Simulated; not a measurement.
# PtSe2: the cost of one run

Computed with an electronic-structure code (DFT PBE+D3(BJ), scalar-relativistic, plane waves, PAW, unless a step's input says otherwise).

20 further runs of the same task are left out: 20 set aside as unsound or not needed.

## (1) The system as given

The structure is trigonal, space group P-3m1 (No. 164). The conventional cell has a = 3.521 Å, b = 3.521 Å, c = 32.000 Å, α = 90.00°, β = 90.00°, γ = 120.00°. Around Pt (site symmetry -3m) lie 6 Se at 2.38 Å. Se (site symmetry 3m) is surrounded by 3 Pt at 2.38 Å.

As a file:

```xyz
3
Lattice="3.5210 0.0000 0.0000 -1.7605 3.0493 0.0000 0.0000 0.0000 32.0000" Properties=species:S:1:pos:R:3 pbc="T T T"
Pt    0.0000    0.0000   16.0000
Se    0.0000    2.0329   17.2390
Se    1.7605    1.0164   14.7610
```

This is the geometry of the first run shown, built on a cell relaxed beforehand with the same method.

## (2) What is varied

Atoms count from 1 in the order of the input.

The lattice constant and the thickness of a sheet are varied, nothing relaxed.

First coordinate, lattice constant a of the sheet (both vectors scaled alike): 7 values from 3.521 to 3.891 Å. Second coordinate, thickness: height of Se2 above Se3, all heights scaled alike: 7 values from 2.478 to 2.822 Å.

Nothing else is relaxed. Points are written as (first, second).

## (3) The run at (3.521 Å, 2.478 Å)

Along c the cell is not periodic, so the sheet has no images above or below.

Input file input.yaml:

```yaml
crystal:
  lattice:
    - [3.521, 0.0, 0.0]
    - [-1.7605, 3.0492754467, 0.0]
    - [0.0, 0.0, 32.0]
  atoms:
    - { symbol: Pt, position: [0.0, 0.0, 0.5] }
    - { symbol: Se, position: [0.3333333333, 0.6666666667, 0.53871875] }
    - { symbol: Se, position: [0.6666666667, 0.3333333333, 0.46128125] }
  periodic: [true, true, false]
basis:
  ecutwfc: 420
kpoints:
  mp_grid: { grid: [9, 9, 1] }
hamiltonian:
  xc: pbe
  dispersion: d3bj
scf:
  occupations: { method: gaussian, width: 0.02 }
output:
  forces: true
  stress: true
  eigenvalues: true
```

Command:

```sh
$ dft run input.yaml --threads 1 --pin off --max-ram 3072MiB --backend cpu --events-out ev --progress --plain --runs-dir out
```

What time and memory should one allow on 1 thread of Arm Neoverse V1, shared host?

About 9 s, with a peak of 0.52 GiB.
